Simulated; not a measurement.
# MgSe5: one candidate of a structure search, part 2 of 3

The task: take a trial cell of MgSe5 to zero force and stress.

DFT PBE, scalar-relativistic, plane waves, PAW.

## Step 4: Full relaxation

The end of the coarse run is made exact in the group found at a tolerance of 0.06 Å and reduced to its primitive cell.

The input, input.yaml:

```yaml
crystal:
  lattice:
    - [6.0510673625, 0.0, 0.0]
    - [-3.0255336813, 5.2403780559, 0.0]
    - [0.0, 0.0, 4.5048646038]
  atoms:
    - { symbol: Mg, position: [0.0, 0.0, 0.0] }
    - { symbol: Se, position: [0.3333333333, 0.6666666667, 0.0] }
    - { symbol: Se, position: [0.6666666667, 0.3333333333, 0.0] }
    - { symbol: Se, position: [0.5, 0.0, 0.5] }
    - { symbol: Se, position: [0.5, 0.5, 0.5] }
    - { symbol: Se, position: [0.0, 0.5, 0.5] }
basis:
  ecutwfc: 420
kpoints:
  mp_grid: { grid: [6, 6, 8] }
hamiltonian:
  xc: pbe
scf:
  occupations: { method: gaussian, width: 0.1 }
output:
  forces: true
  stress: true
  eigenvalues: true
  write_density: true
  write_potential: true
  elf: true
  volumetric_format: npy
relax:
  adjacent_minimum: "off"
  f_tol: 0.01
  max_steps: 80
  cell: { stress_tol: 0.05 }
```

On the command line:

```sh
> dft run input.yaml --threads 1 --pin off --max-ram 2048MiB --backend cpu --events-out ev --progress --plain --runs-dir out
```

The program printed:

```text
Warning: RAYON_NUM_THREADS=1 ignored (pool sized by the plan → 1); use --threads N
Engine: dft, x86_64-unknown-linux-gnu
Pseudopotentials: kind: paw
Pseudopotential: Mg, paw, valence charge 10, recommended cutoff 420 eV (normal), Mg.paw
Pseudopotential: Se, paw, valence charge 16, recommended cutoff 420 eV (normal), Se.paw
Functional definition: PBE
  parameter kappa = 0.804
  parameter beta = 0.06672455060314922
  exchange = pbe_x(kappa = kappa, mu = beta*pi^2/3)
  correlation = pbe_c(beta = beta)
Crystal: 6 atoms, lattice volume = 142.849 Å³
Basis set: ecut = 420 eV, 2781 PW (Γ), exchange–correlation on 90×90×64 points (8 copies of the dense FFT grid, shifted against one another)
Bands: 54, of which v1, the nominal top of the filled ones, is band 45 counted from 1 (44 counted from 0)
Symmetry: 24 space group operations
Space group: P6/mmm (ITA 191), of the structure as read, at distance tolerance 5.2e-5 Å
k-points: 35 of 288
Non-local potential: Mg, projectors of the file, l = 0: 3, l = 1: 2, l = 2: 1
Non-local potential: Se, projectors of the file, l = 0: 2, l = 1: 2, l = 2: 3, l = 3: 1
PAW form: soft (Blöchl's): semilocal exchange-correlation on the pseudo side does not see the compensation charge
PAW one-centre angular grid: Mg, 110 points (default); XC on 64 Gauss nodes
PAW one-centre angular grid: Se, 590 points (default); XC on 64 Gauss nodes
Initial density: superposition of atomic densities (neutral atoms: chi_scale 0, normalization atom), corrected by the library's trained network
Initial wavefunctions: pseudopotential atomic-orbital guess
Functional: x = pbe(κ = 0.804, μ = 0.2195149727645171), c = pbe(β = 0.06672455060314922)
SCF iter   1: F=—  HF=-29266.720114 eV  |F-HF|=—  |Δ(HF+E_count)|=         —  Δρ=3.69e-3  dr2=2.12e-2  ethr=1.77e-3  ⟨swp⟩=7.3  Hψ=6952  notcnv=0  defer=3
preconditioner: auto → LDOS  [metal: Δε(μ)=0.020 eV  Ē_g=9.065 eV  σ=0.100 eV  W_gap=0.11  n_scr=44 (ndim 8)  ℏωp=17.6 eV  f_vac=0.027  D(μ)=3.61/eV (n_scr^D=26)  β→1.0]
SCF iter   2: F=—  HF=-29266.716399 eV  |F-HF|=—  |Δ(HF+E_count)|=   3.72e-3  Δρ=1.39e-3  dr2=4.71e-3  ethr=2.36e-5  ⟨swp⟩=2.0  Hψ=3011  notcnv=0  defer=18
SCF iter   3: F=—  HF=-29266.715078 eV  |F-HF|=—  |Δ(HF+E_count)|=   1.32e-3  Δρ=2.72e-4  dr2=1.12e-4  ethr=5.23e-6  ⟨swp⟩=2.0  Hψ=2505  notcnv=0  defer=18
SCF iter   4: F=—  HF=-29266.715049 eV  |F-HF|=—  |Δ(HF+E_count)|=   2.89e-5  Δρ=5.99e-5  dr2=9.22e-6  ethr=1.25e-7  ⟨swp⟩=2.0  Hψ=3341  notcnv=0  defer=18
SCF iter   5: F=—  HF=-29266.715017 eV  |F-HF|=—  |Δ(HF+E_count)|=   3.24e-5  Δρ=1.52e-5  dr2=7.41e-7  ethr=1.02e-8  ⟨swp⟩=2.0  Hψ=2867  notcnv=0  defer=18
SCF iter   6: F=-29266.715017 eV  HF=-29266.715017 eV  |F-HF|=3.74e-9  |Δ(HF+E_count)|=   6.49e-8  Δρ=3.37e-6  dr2=2.09e-8  ethr=1.11e-10  ⟨swp⟩=12.4  Hψ=13066  notcnv=0
SCF 1 converged in 6 iterations: F = -29266.715017 eV  dr2 = 2.09e-8
relax step   1: F+E_penalty+E_count = -29266.71501696 eV  Δ(F+E_penalty+E_count) = +0.000e0 eV  max|allowed force component| = 3.392e-17 eV/Å  Δτ_max = 0.0000 Å  P = +0.799 GPa  Ω = 142.849 Å³  (6 SCF iters, dr2 threshold 1.00e-7 eV, accepted)
Crystal: 6 atoms, lattice volume = 145.330 Å³
Basis set: ecut = 420 eV, 2841 PW (Γ), exchange–correlation on 90×90×64 points (8 copies of the dense FFT grid, shifted against one another)
Initial density: handed on by an earlier stage of this run
Initial wavefunctions: those handed on with the density
iter 1 solved again at ethr=6.07e-6 eV; its pass at ethr=3.10e-3 eV (dr2=5.46e-3 eV) is discarded
SCF iter   1: F=—  HF=-29266.726469 eV  |F-HF|=—  |Δ(HF+E_count)|=         —  Δρ=1.14e-3  dr2=5.43e-3  ethr=6.07e-6  ⟨swp⟩=1.6  Hψ=9010  notcnv=0
preconditioner: auto → LDOS  [metal: Δε(μ)=0.026 eV  Ē_g=8.965 eV  σ=0.100 eV  W_gap=0.14  n_scr=44 (ndim 8)  ℏωp=17.4 eV  f_vac=0.032  D(μ)=4.34/eV (n_scr^D=26)  β→1.0]
SCF iter   2: F=—  HF=-29266.725170 eV  |F-HF|=—  |Δ(HF+E_count)|=   1.30e-3  Δρ=4.22e-4  dr2=4.39e-4  ethr=6.03e-6  ⟨swp⟩=2.0  Hψ=2552  notcnv=0
SCF iter   3: F=—  HF=-29266.725043 eV  |F-HF|=—  |Δ(HF+E_count)|=   1.27e-4  Δρ=1.37e-4  dr2=3.28e-5  ethr=4.88e-7  ⟨swp⟩=2.0  Hψ=3048  notcnv=0
SCF iter   4: F=—  HF=-29266.725034 eV  |F-HF|=—  |Δ(HF+E_count)|=   9.71e-6  Δρ=2.96e-5  dr2=1.83e-6  ethr=3.64e-8  ⟨swp⟩=2.0  Hψ=3116  notcnv=0
SCF iter   5: F=-29266.725033 eV  HF=-29266.725034 eV  |F-HF|=2.91e-7  |Δ(HF+E_count)|=   1.38e-7  Δρ=7.28e-6  dr2=1.32e-7  ethr=6.67e-10  ⟨swp⟩=11.3  Hψ=16797  notcnv=0
SCF 2 converged in 5 iterations: F = -29266.725033 eV  dr2 = 1.32e-7
relax step   2: F+E_penalty+E_count = -29266.72503348 eV  Δ(F+E_penalty+E_count) = -1.002e-2 eV  max|allowed force component| = 6.939e-17 eV/Å  Δτ_max = 0.0000 Å  P = -0.304 GPa  Ω = 145.330 Å³  energy of the carried Pulay correction = -1.383e-4 eV  (5 SCF iters, dr2 threshold 6.00e-7 eV, accepted)
Crystal: 6 atoms, lattice volume = 145.233 Å³
Basis set: ecut = 420 eV, 2853 PW (Γ), exchange–correlation on 90×90×64 points (8 copies of the dense FFT grid, shifted against one another)
iter 1 solved again at ethr=4.98e-6 eV; its pass at ethr=3.10e-3 eV (dr2=4.49e-3 eV) is discarded
SCF iter   1: F=—  HF=-29266.733523 eV  |F-HF|=—  |Δ(HF+E_count)|=         —  Δρ=1.19e-3  dr2=4.32e-3  ethr=4.98e-6  ⟨swp⟩=1.9  Hψ=8217  notcnv=0
preconditioner: auto → LDOS  [insulator: Δε(μ)=0.139 eV  Ē_g=8.960 eV  σ=0.100 eV  W_gap=0.50  n_scr=44 (ndim 8)  ℏωp=17.4 eV  f_vac=0.033  D(μ)=4.35/eV (n_scr^D=26)  ε∞_Penn≈4.8  β→1.0]
SCF iter   2: F=—  HF=-29266.732591 eV  |F-HF|=—  |Δ(HF+E_count)|=   9.32e-4  Δρ=3.05e-4  dr2=2.66e-4  ethr=4.80e-6  ⟨swp⟩=2.0  Hψ=2362  notcnv=0
SCF iter   3: F=—  HF=-29266.732502 eV  |F-HF|=—  |Δ(HF+E_count)|=   8.89e-5  Δρ=1.40e-4  dr2=3.06e-5  ethr=2.96e-7  ⟨swp⟩=2.0  Hψ=2451  notcnv=0
SCF iter   4: F=—  HF=-29266.732493 eV  |F-HF|=—  |Δ(HF+E_count)|=   9.29e-6  Δρ=1.75e-5  dr2=1.04e-6  ethr=3.41e-8  ⟨swp⟩=2.0  Hψ=2914  notcnv=0
SCF iter   5: F=-29266.732493 eV  HF=-29266.732493 eV  |F-HF|=1.12e-7  |Δ(HF+E_count)|=   4.62e-8  Δρ=5.32e-6  dr2=8.40e-8  ethr=6.67e-10  ⟨swp⟩=10.6  Hψ=16417  notcnv=0
SCF 3 converged in 5 iterations: F = -29266.732493 eV  dr2 = 8.40e-8
relax step   3: F+E_penalty+E_count = -29266.73249261 eV  Δ(F+E_penalty+E_count) = -7.459e-3 eV  max|allowed force component| = 3.701e-17 eV/Å  Δτ_max = 0.0000 Å  P = -0.452 GPa  Ω = 145.233 Å³  energy of the carried Pulay correction = -1.440e-4 eV  (5 SCF iters, dr2 threshold 6.00e-7 eV, accepted)
[... from here on, the SCF cycles and remarks between the steps are left out ...]
relax step   4: F+E_penalty+E_count = -29266.77384285 eV  Δ(F+E_penalty+E_count) = -4.135e-2 eV  max|allowed force component| = 2.236e-17 eV/Å  Δτ_max = 0.0000 Å  P = -0.524 GPa  Ω = 143.778 Å³  energy of the carried Pulay correction = -1.065e-4 eV  (5 SCF iters, dr2 threshold 6.00e-7 eV, accepted)
relax step   5: F+E_penalty+E_count = -29266.78533389 eV  Δ(F+E_penalty+E_count) = -1.149e-2 eV  max|allowed force component| = 3.238e-17 eV/Å  Δτ_max = 0.0000 Å  P = -0.546 GPa  Ω = 143.365 Å³  energy of the carried Pulay correction = -9.900e-5 eV  (5 SCF iters, dr2 threshold 6.00e-7 eV, accepted)
relax step   6: F+E_penalty+E_count = -29266.87880608 eV  Δ(F+E_penalty+E_count) = -9.347e-2 eV  max|allowed force component| = 1.064e-16 eV/Å  Δτ_max = 0.0000 Å  P = +0.322 GPa  Ω = 139.466 Å³  energy of the carried Pulay correction = +3.582e-5 eV  (6 SCF iters, dr2 threshold 6.00e-7 eV, accepted)
relax step   7: F+E_penalty+E_count = -29266.90128405 eV  Δ(F+E_penalty+E_count) = -2.248e-2 eV  max|allowed force component| = 1.295e-16 eV/Å  Δτ_max = 0.0000 Å  P = +1.591 GPa  Ω = 137.185 Å³  energy of the carried Pulay correction = +9.355e-5 eV  (5 SCF iters, dr2 threshold 6.00e-7 eV, accepted)
relax step   8: F+E_penalty+E_count = -29266.91778479 eV  Δ(F+E_penalty+E_count) = -1.650e-2 eV  max|allowed force component| = 4.626e-17 eV/Å  Δτ_max = 0.0000 Å  P = +0.192 GPa  Ω = 140.280 Å³  energy of the carried Pulay correction = -6.576e-5 eV  (5 SCF iters, dr2 threshold 6.00e-7 eV, accepted)
relax step   9: F+E_penalty+E_count = -29266.91902536 eV  Δ(F+E_penalty+E_count) = -1.241e-3 eV  max|allowed force component| = 4.626e-17 eV/Å  Δτ_max = 0.0000 Å  P = -0.027 GPa  Ω = 141.017 Å³  energy of the carried Pulay correction = -1.183e-4 eV  (5 SCF iters, dr2 threshold 3.83e-7 eV, accepted)
relax step  10: F+E_penalty+E_count = -29266.91911456 eV  Δ(F+E_penalty+E_count) = -8.920e-5 eV  max|allowed force component| = 5.397e-17 eV/Å  Δτ_max = 0.0000 Å  P = -0.001 GPa  Ω = 140.905 Å³  energy of the carried Pulay correction = -1.093e-4 eV  (4 SCF iters, dr2 threshold 2.08e-8 eV, accepted)
relax step  11: F+E_penalty+E_count = -29266.92329194 eV  Δ(F+E_penalty+E_count) = -4.177e-3 eV  max|allowed force component| = 5.551e-17 eV/Å  Δτ_max = 0.0000 Å  P = +0.071 GPa  Ω = 140.905 Å³  stress off target by 2.11e-1 GPa  SCF on the basis re-selected at this cell (its energy is not comparable with the rows above)  (7 SCF iters)
relax step  12: F+E_penalty+E_count = -29266.92373620 eV  Δ(F+E_penalty+E_count) = -4.443e-4 eV  max|allowed force component| = 5.551e-17 eV/Å  Δτ_max = 0.0000 Å  P = +0.016 GPa  Ω = 141.146 Å³  energy of the carried Pulay correction = -1.075e-5 eV  (3 SCF iters, dr2 threshold 1.11e-7 eV, accepted)
iter 1 solved again at ethr=8.06e-8 eV; its pass at ethr=3.10e-3 eV (dr2=7.25e-5 eV) is discarded
SCF iter   1: F=—  HF=-29266.923527 eV  |F-HF|=—  |Δ(HF+E_count)|=         —  Δρ=1.13e-4  dr2=4.76e-7  ethr=8.06e-8  ⟨swp⟩=3.0  Hψ=11280  notcnv=0
preconditioner: auto → LDOS  [metal: Δε(μ)=0.070 eV  Ē_g=9.065 eV  σ=0.100 eV  W_gap=0.37  n_scr=28 (ndim 8)  ℏωp=17.7 eV  f_vac=0.054  D(μ)=2.82/eV (n_scr^D=20)  β→1.0]
SCF iter   2: F=—  HF=-29266.923746 eV  |F-HF|=—  |Δ(HF+E_count)|=   2.19e-4  Δρ=5.21e-6  dr2=7.74e-8  ethr=5.29e-10  ⟨swp⟩=2.1  Hψ=3483  notcnv=0
SCF iter   3: F=—  HF=-29266.923746 eV  |F-HF|=—  |Δ(HF+E_count)|=   1.13e-7  Δρ=2.94e-6  dr2=1.86e-8  ethr=8.60e-11  ⟨swp⟩=2.0  Hψ=3476  notcnv=0
SCF iter   4: F=—  HF=-29266.923746 eV  |F-HF|=—  |Δ(HF+E_count)|=   7.74e-8  Δρ=6.79e-7  dr2=8.26e-10  ethr=2.07e-11  ⟨swp⟩=2.6  Hψ=3555  notcnv=0
SCF iter   5: F=-29266.923746 eV  HF=-29266.923746 eV  |F-HF|=9.82e-11  |Δ(HF+E_count)|=   2.20e-9  Δρ=1.25e-7  dr2=2.93e-11  ethr=1.00e-12  ⟨swp⟩=4.6  Hψ=10052  notcnv=0
SCF 13 converged in 5 iterations: F = -29266.923746 eV  dr2 = 2.93e-11
relax step  13: F+E_penalty+E_count = -29266.92374584 eV  Δ(F+E_penalty+E_count) = -9.640e-6 eV  max|allowed force component| = 1.079e-16 eV/Å  Δτ_max = 0.0000 Å  P = +0.016 GPa  Ω = 141.146 Å³  stress off target by 4.75e-2 GPa  SCF on the basis re-selected at this cell (its energy is not comparable with the rows above)  (5 SCF iters)
basis re-selected at this cell: Δ(F+E_penalty+E_count) = -9.640e-6 eV, ΔP = +0.000 GPa vs the last step (what re-selecting the basis moved, of the pressure what is left beyond the Pulay correction that the steps carried, after the strain that the cell walked since its last selection, with what the two solves' SCF thresholds leave and, on support functions, any second-order correction that the steps lacked; it is no measure of the basis error at this ecutwfc). This SCF's stress stands 4.75e-2 GPa from its target on what of the cell is left free (relax.cell.stress_tol is 5.00e-2 GPa) and its largest allowed force component is 1.08e-16 eV/Å (relax.f_tol is 1.00e-2 eV/Å): within both
SCF converged after 5 iterations
Free energy (F): -29266.923746 eV
Harris-Foulkes:  -29266.923746 eV  (|F-HF|=9.82e-11)
Internal energy: -29266.909647 eV  (E = F + TS)
E sigma→0 (E₀):  -29266.916696 eV
Entropy (-TS):   -0.014099 eV (-2.350 meV/atom)
Fermi energy:    8.624719 eV
--- Per-component energies (eV) ---
  E_band       = -2251.500345
  E_kinetic    = 659.166713
  E_local      = -13707.317899  (includes V_loc(G=0)·N_el)
  E_nonlocal   = -2875.706238
  E_hartree    = 6570.163910
  E_xc         = -545.932335
  E_vxc        = -522.908712  (∫ρ·V_xc dr)
  E_paw        = -9854.310811  (= ΣΔE_a)
  E_vpaw       = 1054.940793  (= ΣTr[D̂ρ^β])
  E_aug_tail   = -0.002910  (compensation charges beyond the density's cutoff)
  E_ewald      = -9512.970076
  E_smearing   = -0.014099  (= −TS)
  E_closure    = -0.000000  (closes the sum)
  Σ components = -29266.923746   (vs F -29266.923746, Δ=0.00e0)
--- Forces (eV/Å), atoms counted from 1 ---
  atom   1  Mg    -0.00000000    -0.00000000    -0.00000000
  atom   2  Se    -0.00000000     0.00000000    -0.00000000
  atom   3  Se     0.00000000     0.00000000     0.00000000
  atom   4  Se     0.00000000    -0.00000000     0.00000000
  atom   5  Se     0.00000000     0.00000000     0.00000000
  atom   6  Se     0.00000000     0.00000000    -0.00000000
  max |Σ_I F_I| component: 1.85e-17 eV/Å
--- Stress (GPa, compression-positive) ---
        0.000091       0.000000       0.000000
        0.000000       0.000091       0.000000
        0.000000       0.000000       0.047465
  P = ⅓ Tr σ = 0.0159 GPa (0.159 kbar)
--- Band table (eV; the first three rows and the last of 35) ---
  k-point 0: bands = ["-68.9008", "-39.8267", "-39.8049", "-39.8049", "-39.7992", "-39.7898", "-39.7898", "-39.7737", "-39.7737", "-39.7486", "-39.7069", "-39.7069", "-39.7059", "-39.7032", "-39.7008", "-39.7008", "-39.4241", "-39.4220", "-39.3979", "-39.3979", "-39.3970", "-39.3970", "-39.3256", "-39.3256", "-39.3235", "-39.3235", "-35.7112", "-35.6275", "-35.6275", "-7.1012", "-4.0189", "-3.4220", "-3.2788", "-3.2788", "2.0614", "2.2888", "3.8630", "3.8630", "5.3850", "5.3850", "6.4686", "7.0059", "7.0059", "7.7016", "7.7016", "7.8233", "10.7428", "10.8981", "11.6885", "11.6885", "13.3466", "13.5543", "13.7471", "13.7471"]
  k-point 1: bands = ["-68.9008", "-39.8267", "-39.8049", "-39.8049", "-39.7992", "-39.7898", "-39.7898", "-39.7737", "-39.7737", "-39.7486", "-39.7069", "-39.7069", "-39.7059", "-39.7032", "-39.7008", "-39.7008", "-39.4241", "-39.4220", "-39.3979", "-39.3979", "-39.3970", "-39.3970", "-39.3256", "-39.3256", "-39.3235", "-39.3235", "-35.7112", "-35.6275", "-35.6275", "-7.0518", "-4.1676", "-3.4007", "-3.2702", "-3.2702", "1.9004", "2.5898", "3.8979", "3.8979", "5.0582", "5.0582", "6.7686", "7.4617", "7.4617", "7.5698", "7.5698", "7.8793", "10.3943", "10.7456", "11.7027", "11.7027", "12.3999", "13.9544", "13.9544", "14.5956"]
  k-point 2: bands = ["-68.9008", "-39.8267", "-39.8049", "-39.8049", "-39.7992", "-39.7898", "-39.7898", "-39.7737", "-39.7737", "-39.7486", "-39.7069", "-39.7069", "-39.7059", "-39.7032", "-39.7008", "-39.7008", "-39.4241", "-39.4220", "-39.3979", "-39.3979", "-39.3970", "-39.3970", "-39.3256", "-39.3256", "-39.3235", "-39.3235", "-35.7112", "-35.6275", "-35.6275", "-6.9163", "-4.5197", "-3.3474", "-3.2493", "-3.2493", "1.5591", "3.4017", "3.9889", "3.9889", "4.5559", "4.5559", "7.2665", "7.2665", "7.4957", "7.9864", "8.3120", "8.3120", "9.3010", "10.7523", "11.3945", "11.7491", "11.7491", "14.2333", "14.2333", "15.6302"]
  k-point 34: bands = ["-68.9008", "-39.8144", "-39.8144", "-39.8011", "-39.7945", "-39.7945", "-39.7897", "-39.7773", "-39.7625", "-39.7625", "-39.7070", "-39.7050", "-39.7050", "-39.7034", "-39.7034", "-39.7010", "-39.4231", "-39.4231", "-39.3980", "-39.3975", "-39.3975", "-39.3970", "-39.3266", "-39.3245", "-39.3245", "-39.3225", "-35.7112", "-35.6275", "-35.6275", "-5.4222", "-5.4222", "-4.2604", "-4.2604", "-3.4331", "3.1064", "4.3436", "4.3436", "5.0114", "5.2177", "5.2177", "7.3126", "7.3126", "7.7374", "7.7374", "8.3988", "8.6728", "8.6728", "8.9490", "9.2937", "9.8815", "12.5953", "14.4212", "14.4212", "15.9554"]
--- Relaxed structure (11 steps of the walk, 11 accepted, 2 SCFs on fresh bases) ---
  F+E_penalty+E_count = -29266.92374584 eV   max|allowed force component| = 1.079e-16 eV/Å   (the final SCF, on the basis selected at the relaxed cell)
  cell:  # Å, volume = 141.1458 Å³
    - [5.552153501470108, 2.648733325455815e-11, 0.0]
    - [-2.776076750757993, 4.8083059779705914, 0.0]
    - [0.0, 0.0, 5.287063607324746]
  atoms:
    - { symbol: Mg, position: [6.422432402619119e-35, 4.2924879955577145e-35, 0.0] }
    - { symbol: Se, position: [0.33333333333333337, 0.6666666666666669, 0.0] }
    - { symbol: Se, position: [0.666666666666667, 0.33333333333333337, 0.0] }
    - { symbol: Se, position: [0.5, 0.0, 0.5000000000000001] }
    - { symbol: Se, position: [0.5000000000000001, 0.5000000000000001, 0.5000000000000001] }
    - { symbol: Se, position: [0.0, 0.5, 0.5000000000000001] }
```

It took 3.4 min on 1 thread of Intel Xeon Platinum 8259CL at 2.50GHz (Skylake/Cascade Lake), shared host; peak memory 0.6 GiB.

Relaxation path:

```
step  energy from step 1 (eV/cell)  largest force component (eV/Å)  pressure (GPa)  volume (Å³)
   1                        0.0000                          0.0000            0.80       142.85
   2                       -0.0100                          0.0000           -0.30       145.33
   3                       -0.0175                          0.0000           -0.45       145.23
   4                       -0.0588                          0.0000           -0.52       143.78
   5                       -0.0703                          0.0000           -0.55       143.36
   6                       -0.1638                          0.0000            0.32       139.47
   7                       -0.1863                          0.0000            1.59       137.18
   8                       -0.2028                          0.0000            0.19       140.28
   9                       -0.2040                          0.0000           -0.03       141.02
  10                       -0.2041                          0.0000            0.00       140.91
  11                       -0.2083                          0.0000            0.07       140.91
  12                       -0.2087                          0.0000            0.02       141.15
  13                       -0.2087                          0.0000            0.02       141.15
```

Step 1 is the start. Steps 11, 13 each repeat the geometry before them on a plane-wave basis chosen anew, so the energy can jump there without any move.

|  | before | after | change |
| --- | --- | --- | --- |
| a (Å) | 6.051 | 5.552 | -8.2 % |
| b (Å) | 6.051 | 5.552 | -8.2 % |
| c (Å) | 4.505 | 5.287 | +17.4 % |
| volume (Å³/atom) | 23.81 | 23.52 | -1.2 % |
| shortest distance (Å) | 2.850 | 2.776 | -2.6 % |
| space group (0.01 Å) | P6/mmm | P6/mmm | same |

The run keeps the 24 symmetry operations of the start, so it could not have lowered the symmetry.

Density in a lattice plane of the grid's cell (edges 5.55 and 5.55 Å, at 0.000 of the third edge), which holds Mg and Se.

Ten even steps from '0' (0.08 e/Å³) to '9' (36.92 e/Å³):
```
420000000000000000000024
000000000000000000000011
000000000000000000000000
000000000000000000000000
000000002220000000000000
000000148730000000000000
000000279510000000000000
000000243100000000000000
000000110000000000000000
000000000000000000000000
000000000000000001100000
000000000000000134200000
000000000000001597200000
000000000000003784100000
000000000000002220000000
000000000000000000000000
000000000000000000000000
011000000000000000000000
442000000000000000000002
851000000000000000000015
```
Columns run along the first of these edges and rows up along the second, over one cell in 24 and 20 even steps from the bottom left corner. Atoms in the plane (fractional): Mg at (0.00, 0.00), Se at (0.33, 0.67), Se at (0.67, 0.33).

ELF in the same plane.

Ten even steps from ' ' (0.05) to '@' (0.83):
```
--==--    ::----------------::::::--::    --==--
==::    --==++****##########**++++==..    --====
    ..--++##%%@@@@@@@@@@@@@@%%##**==..    ..::..
  ..--++##@@@@@@@@%%%%@@@@@@@@%%**==::          
::--==##@@@@@@%%**++**%%@@@@@@##==--::::......::
::::++##@@@@%%++::::++%%@@@@##==::::--==++====::
..::++%%@@@@**::..--##@@@@##==::..--++####**==::
..::++%%@@%%**==++##@@@@##--....==**%%@@%%##++::
..::++%%@@@@%%%%%%@@%%**--..::++##@@@@@@@@%%++::
..::++%%@@@@@@@@@@%%++::..::++%%@@@@@@@@@@%%++::
..::++%%@@@@@@@@##++::..--**%%@@%%%%%%@@@@%%++::
..::++##%%@@%%**==....--##@@@@##++==**%%@@%%++::
..::==**####++--..::==##@@@@##--..::**@@@@%%++::
::::====++==--::::==##@@@@%%++::::++%%@@@@##++::
::::......::::--==##@@@@@@%%**++**%%@@@@@@##==--
            ::==**%%@@@@@@@@%%%%@@@@@@@@##++--..
  ..::..    ..==**##%%@@@@@@@@@@@@@@%%##++--..  
======--    ..==++++**##########****++==--    ::
----==--    ::--::::::----------------::    --==
..::==::    ::::..................::::    ::==::
```
Columns run along the first of these edges and rows up along the second, over one cell in 24 and 20 even steps from the bottom left corner. Atoms in the plane (fractional): Mg at (0.00, 0.00), Se at (0.33, 0.67), Se at (0.67, 0.33).

Both are smooth fields of the valence electrons: close to the nuclei they are not physical.

The highest ELF values outside the cores: 0.83 in the shell around Se, 0.8 Å from Se; 0.82 beside Se, off the lines to its neighbours, 0.8 Å from Se.

(Part 2 of 3 ends here.)
